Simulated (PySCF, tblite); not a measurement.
# C3H4F4: bond homolysis, part 3 of 3

tblite 0.8.0 and PySCF 2.14.0. Atoms count from 0. The steps go on from the part before.

## (24) Geometry optimisation at PBE0-D3(BJ)/def2-SVP

This step treats C₂H₂F₃ radical, labelled `[CH2]C(F)(F)F` (the label fixes atoms and charge, not where charge and spin sit).

Job settings and geometry (Å):

```
{"job": {"xc": "PBE0", "basis": "def2-SVP", "d3": "d3bj", "grid": 1, "kind": "geom"}, "charge": 0, "multiplicity": 2}
C     -0.714996    -0.402230    -0.074901
C     -0.762625     1.038705     0.210742
F     -0.135566     1.364826     1.351809
F     -2.034673     1.500077     0.350083
F     -0.216761     1.781800    -0.764473
H     -0.754953    -0.730837    -1.093559
H     -0.696928    -1.094195     0.742563
```

The program printed:

```text
step   0  E = -376.23169515  max force = 0.024462
step   1  E = -376.23018001  max force = 0.029027
step   2  E = -376.23183522  max force = 0.012240
step   3  E = -376.23246114  max force = 0.006171
step   4  E = -376.23273507  max force = 0.004272
step   5  E = -376.23282762  max force = 0.002149
step   6  E = -376.23285678  max force = 0.001846
step   7  E = -376.23286487  max force = 0.000597
step   8  E = -376.23286535  max force = 0.000066
optimisation converged
```

It took 24 s on 1 thread of Arm Neoverse V1, shared host.

Relaxation path: (the energy doesn't fall at every step)

| step | energy from step 0 (eV) | largest force component (eV/Å) |
| --- | --- | --- |
| 0 | 0.0000 | 1.2579 |
| 1 | 0.0412 | 1.4926 |
| 2 | -0.0038 | 0.6294 |
| 3 | -0.0208 | 0.3173 |
| 4 | -0.0283 | 0.2197 |
| 5 | -0.0308 | 0.1105 |
| 6 | -0.0316 | 0.0949 |
| 7 | -0.0318 | 0.0307 |
| 8 | -0.0318 | 0.0034 |

Distances of close pairs at the start and the end, largest changes first:

| bond | before (Å) | after (Å) | change (Å) |
| --- | --- | --- | --- |
| C0–H5 | 1.071 | 1.090 | +0.019 |
| C0–H6 | 1.071 | 1.090 | +0.019 |
| C1–F3 | 1.360 | 1.344 | -0.017 |
| C0–C1 | 1.470 | 1.480 | +0.010 |
| C1–F2 | 1.342 | 1.336 | -0.006 |
| C1–F4 | 1.342 | 1.337 | -0.005 |

The next job starts from the end point, and lists it.

| at the end point | value |
| --- | --- |
| point group (found at 0.08 Å tolerance) | Cs |
| rotational constants (GHz, main isotopes) | 5.605, 5.509, 5.377 |
| dipole moment (D) | 2.08 |
| ⟨S²⟩ | 0.754 |

## (25) Single point (C₂H₂F₃ radical): M06-2X/def2-TZVP

Geometry: PBE0-D3(BJ)/def2-SVP.

Job settings and geometry (Å):

```
{"job": {"kind": "sp", "xc": "M06-2X", "basis": "def2-TZVP", "grid": 3}, "charge": 0, "multiplicity": 2}
C     -0.214174    -0.217371    -0.029667
C     -1.069079     0.970231     0.191923
F     -0.861518     1.506063     1.398500
F     -2.374912     0.662222     0.118973
F     -0.841688     1.917424    -0.723576
H      0.014160    -0.520220    -1.051528
H      0.028327    -0.859313     0.817212
```

The program printed:

```text
coarse grid: 31208 points
cycle   1  E = -376.7837263279  dE =  7.881e-01  |g| = 6.127e-01  |ddm| = 1.463e+00
cycle   2  E = -376.7577637496  dE =  2.596e-02  |g| = 7.392e-01  |ddm| = 5.890e-01
cycle   3  E = -376.9165185164  dE = -1.588e-01  |g| = 3.443e-02  |ddm| = 2.841e-01
cycle   4  E = -376.9170270742  dE = -5.086e-04  |g| = 1.674e-02  |ddm| = 3.120e-02
cycle   5  E = -376.9171585378  dE = -1.315e-04  |g| = 4.092e-03  |ddm| = 1.437e-02
cycle   6  E = -376.9171724754  dE = -1.394e-05  |g| = 1.863e-03  |ddm| = 5.238e-03
cycle   7  E = -376.9171745983  dE = -2.123e-06  |g| = 9.358e-04  |ddm| = 2.019e-03
final grid: 90640 points
cycle   8  E = -376.9177809049  dE = -8.595e-06  |g| = 1.536e-03  |ddm| = 8.507e-03
cycle   9  E = -376.9177812948  dE = -3.899e-07  |g| = 1.316e-03  |ddm| = 1.547e-03
cycle  10  E = -376.9177817703  dE = -4.755e-07  |g| = 2.272e-04  |ddm| = 6.701e-04
cycle  11  E = -376.9177817928  dE = -2.249e-08  |g| = 1.134e-04  |ddm| = 1.800e-04
cycle  12  E = -376.9177817997  dE = -6.926e-09  |g| = 2.133e-05  |ddm| = 9.236e-05
converged SCF energy = -376.9177817997
```

Wall time 18 s (1 thread of Arm Neoverse V1, shared host); peak memory 0.72 GiB.

## (26) Optimising the geometry with GFN2-xTB

This step treats C₃H₄F₃ radical, labelled `FCC[C](F)F` (the label fixes atoms and charge, not where charge and spin sit).

Job settings and geometry (Å):

```
{"job": {"kind": "relax", "xc": "GFN2-xTB", "basis": "xTB"}, "charge": 0, "multiplicity": 2}
F      1.220300    -2.074000    -0.445200
C      1.037200    -0.725900    -0.198700
C     -0.412700    -0.424700    -0.073500
C     -0.705400     1.048100     0.194400
F     -2.014000     1.266400     0.327800
F     -0.232600     1.828000    -0.757400
H      1.518100    -0.143200    -0.994300
H      1.572000    -0.484700     0.775100
H     -0.925800    -0.680800    -1.020800
H     -0.899600    -1.015400     0.730500
```

The program printed:

```text
step      E/eV     max force
  0    -614.33784    1.759
  1    -614.43263    0.790
  2    -614.44991    0.514
  3    -614.46871    0.314
  4    -614.47606    0.358
  5    -614.48395    0.338
  6    -614.48982    0.244
  7    -614.49381    0.194
  8    -614.49639    0.154
  9    -614.49810    0.094
 10    -614.49909    0.082
 11    -614.49969    0.068
 12    -614.50015    0.061
 13    -614.50062    0.060
 14    -614.50098    0.049
 15    -614.50118    0.033
 16    -614.50131    0.036
 17    -614.50144    0.035
 18    -614.50160    0.039
 19    -614.50177    0.037
 20    -614.50192    0.043
 21    -614.50205    0.042
 22    -614.50216    0.031
 23    -614.50225    0.021
 24    -614.50230    0.013
 25    -614.50233    0.013
 26    -614.50236    0.016
 27    -614.50239    0.016
 28    -614.50242    0.014
 29    -614.50244    0.012
 30    -614.50245    0.011
 31    -614.50246    0.008
```

Along the way:

| step | energy from step 0 (eV) | largest force (eV/Å) |
| --- | --- | --- |
| 0 | 0.0000 | 1.7589 |
| 1 | -0.0948 | 0.7903 |
| 2 | -0.1121 | 0.5144 |
| 3 | -0.1309 | 0.3136 |
| 4 | -0.1382 | 0.3584 |
| 5 | -0.1461 | 0.3378 |
| 6 | -0.1520 | 0.2444 |
| 7 | -0.1560 | 0.1939 |
| 8 | -0.1585 | 0.1537 |
| 9 | -0.1603 | 0.0939 |
| 10 | -0.1612 | 0.0823 |
| 11 | -0.1618 | 0.0681 |
| 12 | -0.1623 | 0.0607 |
| 13 | -0.1628 | 0.0597 |
| 14 | -0.1631 | 0.0489 |
| 15 | -0.1633 | 0.0335 |
| 16 | -0.1635 | 0.0362 |
| 17 | -0.1636 | 0.0349 |
| 18 | -0.1638 | 0.0390 |
| 19 | -0.1639 | 0.0369 |
| 20 | -0.1641 | 0.0434 |
| 21 | -0.1642 | 0.0420 |
| 22 | -0.1643 | 0.0311 |
| 23 | -0.1644 | 0.0209 |
| 24 | -0.1645 | 0.0134 |
| 25 | -0.1645 | 0.0133 |
| 26 | -0.1645 | 0.0156 |
| 27 | -0.1645 | 0.0155 |
| 28 | -0.1646 | 0.0136 |
| 29 | -0.1646 | 0.0119 |
| 30 | -0.1646 | 0.0107 |
| 31 | -0.1646 | 0.0081 |

Distances of close pairs at the start and the end, largest changes first:

| bond | before (Å) | after (Å) | change (Å) |
| --- | --- | --- | --- |
| C2–C3 | 1.525 | 1.482 | -0.043 |
| C1–H7 | 1.137 | 1.094 | -0.042 |
| C1–C2 | 1.486 | 1.528 | +0.042 |
| C3–F5 | 1.318 | 1.341 | +0.023 |
| C2–H9 | 1.110 | 1.092 | -0.018 |
| F0–C1 | 1.383 | 1.369 | -0.013 |
| C2–H8 | 1.107 | 1.102 | -0.006 |
| C3–F4 | 1.333 | 1.338 | +0.005 |

The end geometry stands in the next job.

## (27) Infrared spectrum with GFN2-xTB

Job settings and geometry (Å):

```
{"job": {"kind": "ir", "xc": "GFN2-xTB", "basis": "xTB"}, "charge": 0, "multiplicity": 2}
F      1.259621    -2.039001    -0.429893
C      1.044628    -0.710293    -0.178807
C     -0.458680    -0.445950    -0.102323
C     -0.732241     0.993292     0.123573
F     -1.987775     1.355529     0.411581
F     -0.197503     1.879443    -0.729613
H      1.507673    -0.150674    -0.997543
H      1.543313    -0.477291     0.767134
H     -0.919225    -0.792724    -1.041327
H     -0.902374    -1.018444     0.715101
```

The program printed:

```text
mode    cm-1     km/mol
  1      50.0      0.12
  2      79.8     12.75
  3     161.4      9.60
  4     330.2      5.06
  5     372.9      0.72
  6     406.8     12.71
  7     498.6     13.43
  8     791.3      5.12
  9     901.4     17.34
 10    1033.5     16.20
 11    1042.1     74.93
 12    1072.4     28.12
 13    1148.5    102.81
 14    1170.1    105.27
 15    1233.8     10.60
 16    1237.1     71.79
 17    1288.3    102.94
 18    1340.2     68.20
 19    1426.6     12.05
 20    1446.3      0.48
 21    2847.6      3.55
 22    2956.0     17.78
 23    2960.6     19.23
 24    2995.9      6.17
ZPE 172.209  H(298)-E 192.128  G(298)-E 89.413 kJ/mol  S 344.51 J/(mol K)
```

Which atoms move in the most intense modes:

| cm⁻¹ | km/mol | atoms |
| --- | --- | --- |
| 1042 | 74.9 | C1 46 %, F0 29 %, C2 15 % |
| 1072 | 28.1 | C1 39 %, C2 25 % |
| 1148 | 102.8 | C3 22 %, H9 16 %, C1 15 %, H6 14 % |
| 1170 | 105.3 | C3 35 %, H8 31 % |
| 1237 | 71.8 | C3 32 %, H9 29 %, H7 21 % |
| 1288 | 102.9 | C3 34 %, C2 17 %, H7 16 %, H6 13 % |
| 1340 | 68.2 | H6 25 %, H7 19 %, C2 17 %, C1 15 % |
| 2961 | 19.2 | H6 55 %, H7 40 % |

## (28) Geometry optimisation at PBE0-D3(BJ)/def2-SVP

This step treats C3H4F3 radical, labelled `FCC[C](F)F` (the label fixes atoms and charge, not where charge and spin sit).

The job, as its differences from that of step 27:

```diff
@@ -1,2 +1,2 @@
-{"job": {"kind": "ir", "xc": "GFN2-xTB", "basis": "xTB"}, "charge": 0, "multiplicity": 2}
+{"job": {"xc": "PBE0", "basis": "def2-SVP", "d3": "d3bj", "grid": 1, "kind": "geom"}, "charge": 0, "multiplicity": 2}
 F      1.259621    -2.039001    -0.429893
```

The program printed:

```text
step   0  E = -415.45280029  max force = 0.018073
step   1  E = -415.45283119  max force = 0.013899
step   2  E = -415.45385557  max force = 0.008310
step   3  E = -415.45442349  max force = 0.002681
step   4  E = -415.45447635  max force = 0.000534
step   5  E = -415.45449717  max force = 0.000633
step   6  E = -415.45451235  max force = 0.002583
step   7  E = -415.45457615  max force = 0.001019
step   8  E = -415.45458503  max force = 0.000736
step   9  E = -415.45458311  max force = 0.000153
optimisation converged
```

Run time: 52 s. Hardware: 1 thread of Arm Neoverse V1, shared host.

Along the way:

| step | energy from step 0 (eV) | largest force component (eV/Å) |
| --- | --- | --- |
| 0 | 0.0000 | 0.9294 |
| 1 | -0.0008 | 0.7147 |
| 2 | -0.0287 | 0.4273 |
| 3 | -0.0442 | 0.1379 |
| 4 | -0.0456 | 0.0275 |
| 5 | -0.0462 | 0.0326 |
| 6 | -0.0466 | 0.1328 |
| 7 | -0.0483 | 0.0524 |
| 8 | -0.0486 | 0.0378 |
| 9 | -0.0485 | 0.0079 |

Close pairs (by a distance rule), those that changed most:

| bond | before (Å) | after (Å) | change (Å) |
| --- | --- | --- | --- |
| C3–F4 | 1.338 | 1.323 | -0.015 |
| C1–C2 | 1.528 | 1.515 | -0.013 |
| C3–F5 | 1.341 | 1.329 | -0.013 |
| C1–H7 | 1.094 | 1.103 | +0.009 |
| C1–H6 | 1.094 | 1.103 | +0.008 |
| C2–H9 | 1.092 | 1.100 | +0.008 |
| C2–H8 | 1.102 | 1.108 | +0.006 |
| C2–C3 | 1.482 | 1.486 | +0.004 |

The next job starts from the end point, and lists it.

| at the end point | value |
| --- | --- |
| point group (found at 0.08 Å tolerance) | C1 |
| rotational constants (GHz, main isotopes) | 8.735, 1.727, 1.495 |
| dipole moment (D) | 0.30 |
| ⟨S²⟩ | 0.752 |

## (29) Single point (C₃H₄F₃ radical, FCC[C](F)F): M06-2X/def2-TZVP

Geometry: PBE0-D3(BJ)/def2-SVP.

Job settings and geometry (Å):

```
{"job": {"kind": "sp", "xc": "M06-2X", "basis": "def2-TZVP", "grid": 3}, "charge": 0, "multiplicity": 2}
F      1.354290    -1.975149    -0.393340
C      1.083674    -0.647139    -0.203686
C     -0.413363    -0.458297    -0.069816
C     -0.801361     0.959271     0.150531
F     -2.088273     1.165460     0.376971
F     -0.350447     1.819972    -0.755473
H      1.472497    -0.075160    -1.062473
H      1.603342    -0.300659     0.705868
H     -0.912445    -0.835942    -0.984045
H     -0.790137    -1.056212     0.773405
```

The program printed:

```text
coarse grid: 41328 points
cycle   1  E = -416.0977753902  dE =  8.993e-01  |g| = 5.419e-01  |ddm| = 2.124e+00
cycle   2  E = -416.0782854554  dE =  1.949e-02  |g| = 6.548e-01  |ddm| = 9.291e-01
cycle   3  E = -416.2065056793  dE = -1.282e-01  |g| = 4.809e-02  |ddm| = 3.431e-01
cycle   4  E = -416.2075576534  dE = -1.052e-03  |g| = 2.009e-02  |ddm| = 5.842e-02
cycle   5  E = -416.2078372258  dE = -2.796e-04  |g| = 6.923e-03  |ddm| = 5.084e-02
cycle   6  E = -416.2078854684  dE = -4.824e-05  |g| = 2.830e-03  |ddm| = 1.923e-02
cycle   7  E = -416.2078943071  dE = -8.839e-06  |g| = 1.068e-03  |ddm| = 9.450e-03
final grid: 124376 points
cycle   8  E = -416.2084892173  dE = -8.972e-06  |g| = 2.021e-03  |ddm| = 8.954e-03
cycle   9  E = -416.2084895389  dE = -3.216e-07  |g| = 1.984e-03  |ddm| = 2.543e-03
cycle  10  E = -416.2084906475  dE = -1.109e-06  |g| = 2.657e-04  |ddm| = 1.146e-03
cycle  11  E = -416.2084906893  dE = -4.186e-08  |g| = 1.332e-04  |ddm| = 4.492e-04
cycle  12  E = -416.2084907053  dE = -1.597e-08  |g| = 3.386e-05  |ddm| = 2.216e-04
cycle  13  E = -416.2084907069  dE = -1.550e-09  |g| = 1.836e-05  |ddm| = 7.746e-05
converged SCF energy = -416.2084907069
```

Run time: 36 s. Hardware: 1 thread of Arm Neoverse V1, shared host; peak memory 0.88 GiB.

## (30) Bond homolysis: M06-2X/def2-TZVP

This step combines the energies above: geometries from PBE0-D3(BJ)/def2-SVP, zero-point and thermal terms from GFN2-xTB.

Job settings and geometry (Å):

```
{"job": {"kind": "bd", "cap": 6, "geom": {"xc": "PBE0", "basis": "def2-SVP", "d3": "d3bj", "grid": 1}, "level": {"xc": "M06-2X", "basis": "def2-TZVP", "grid": 3}}, "charge": 0, "multiplicity": 1}
F      1.204099    -2.067867    -0.439929
C      1.047902    -0.734574    -0.175668
C     -0.430171    -0.417092    -0.076689
C     -0.702936     1.033515     0.214952
F     -0.132659     1.418559     1.364666
F     -2.010774     1.270255     0.316510
F     -0.221642     1.829774    -0.748581
H      1.517676    -0.149000    -0.983293
H      1.560506    -0.493758     0.770075
H     -0.934767    -0.673981    -1.019589
H     -0.890222    -1.012694     0.725151
```

Output (the driver's rows laid out field by field):

```text
homolysis bond by bond, M06-2X/def2-TZVP // PBE0-D3(BJ)/def2-SVP

row 1
  atoms                   2 3
  elements                C C
  length                  1.5046
  fragments               formula C2H4F, charge 0, multiplicity 2, smiles [CH2]CF, kept yes, pieces 1, point_group Cs, largest_spin C 1.039; formula CF3, charge 0, multiplicity 2, smiles F[C](F)F, kept yes, pieces 1, point_group C3v, largest_spin C 0.805
  electronic              438.16
  zero_kelvin             414.82
  enthalpy                419.53
  free_energy             361.6

row 2
  atoms                   1 7
  elements                C H
  length                  1.1027
  fragments               formula C3H3F4, charge 0, multiplicity 2, smiles F[CH]CC(F)(F)F, kept yes, pieces 1, point_group C1, largest_spin C 0.926; formula H, charge 0, multiplicity 2, smiles [H], kept yes, pieces 1
  electronic              440.75
  zero_kelvin             404.07
  enthalpy                410.95
  free_energy             374.4

row 3
  atoms                   0 1
  elements                F C
  length                  1.3682
  fragments               formula F, charge 0, multiplicity 2, smiles [F], kept yes, pieces 1; formula C3H4F3, charge 0, multiplicity 2, smiles [CH2]CC(F)(F)F, kept yes, pieces 1, point_group C1, largest_spin C 1.044
  electronic              483.22
  zero_kelvin             464.5
  enthalpy                469.97
  free_energy             424.27

row 4
  atoms                   2 9
  elements                C H
  length                  1.0998
  fragments               formula C3H3F4, charge 0, multiplicity 2, smiles FC[CH]C(F)(F)F, kept yes, pieces 1, point_group C1, largest_spin C 0.971; formula H, charge 0, multiplicity 2, smiles [H], kept yes, pieces 1
  electronic              459.74
  zero_kelvin             419.93
  enthalpy                427.19
  free_energy             389.1

row 5
  atoms                   1 2
  elements                C C
  length                  1.515
  fragments               formula CH2F, charge 0, multiplicity 2, smiles [CH2]F, kept yes, pieces 1, point_group Cs, largest_spin C 0.981; formula C2H2F3, charge 0, multiplicity 2, smiles [CH2]C(F)(F)F, kept yes, pieces 1, point_group Cs, largest_spin C 1.039
  electronic              415.51
  zero_kelvin             384.05
  enthalpy                390.98
  free_energy             330.5

row 6
  atoms                   3 4
  elements                C F
  length                  1.3399
  fragments               formula C3H4F3, charge 0, multiplicity 2, smiles FCC[C](F)F, kept yes, pieces 1, point_group C1, largest_spin C 0.839; formula F, charge 0, multiplicity 2, smiles [F], kept yes, pieces 1
  electronic              541.52
  zero_kelvin             529.12
  enthalpy                534.01
  free_energy             487.89
```

It took 9.2 min on 1 thread of Arm Neoverse V1, shared host; peak memory 0.88 GiB.

Some single points behind these values are not shown above.

Dissociation energies (kJ/mol, gas phase, 298 K for the thermal columns):

| bond | fragments | electronic | enthalpy | free energy |
| --- | --- | --- | --- | --- |
| C2–C3 | [CH2]CF + F[C](F)F | 438.2 | 419.5 | 361.6 |
| C1–H7 | F[CH]CC(F)(F)F + [H] | 440.8 | 410.9 | 374.4 |
| F0–C1 | [F] + [CH2]CC(F)(F)F | 483.2 | 470.0 | 424.3 |
| C2–H9 | FC[CH]C(F)(F)F + [H] | 459.7 | 427.2 | 389.1 |
| C1–C2 | [CH2]F + [CH2]C(F)(F)F | 415.5 | 391.0 | 330.5 |
| C3–F4 | FCC[C](F)F + [F] | 541.5 | 534.0 | 487.9 |

## (31) Outcome

This closing draws on all 3 parts.

```
                                    quantity                  value
   strongest single infrared mode (GFN2-xTB)  1093 cm⁻¹, 228 km/mol
                zero-point energy (GFN2-xTB)          44.1 kcal/mol
                                 point group                     Cs
        rotational constants (main isotopes)   5.09, 1.43, 1.41 GHz
bond enthalpy (ΔH), C2–C3 (M06-2X/def2-TZVP)           419.5 kJ/mol
bond enthalpy (ΔH), C1–H7 (M06-2X/def2-TZVP)           410.9 kJ/mol
bond enthalpy (ΔH), F0–C1 (M06-2X/def2-TZVP)           470.0 kJ/mol
bond enthalpy (ΔH), C2–H9 (M06-2X/def2-TZVP)           427.2 kJ/mol
bond enthalpy (ΔH), C1–C2 (M06-2X/def2-TZVP)           391.0 kJ/mol
bond enthalpy (ΔH), C3–F4 (M06-2X/def2-TZVP)           534.0 kJ/mol
```

No mode is imaginary among the 27: a minimum at this level. The strongest single mode, at 1093 cm⁻¹, is carried by C3, C1, F0, F5. GFN2-xTB is a fitted tight-binding method: band positions and strengths are rough. Its intensities can rank the bands wrongly. Over 5 steps the energy fell by 0.030 eV; of the close pairs, C1–C2 changed most, 1.528 to 1.515 Å (PBE0/def2-SVP). At M06-2X/def2-TZVP the bond enthalpy (ΔH) runs from 391.0 kJ/mol (C1–C2) to 534.0 kJ/mol (C3–F4).
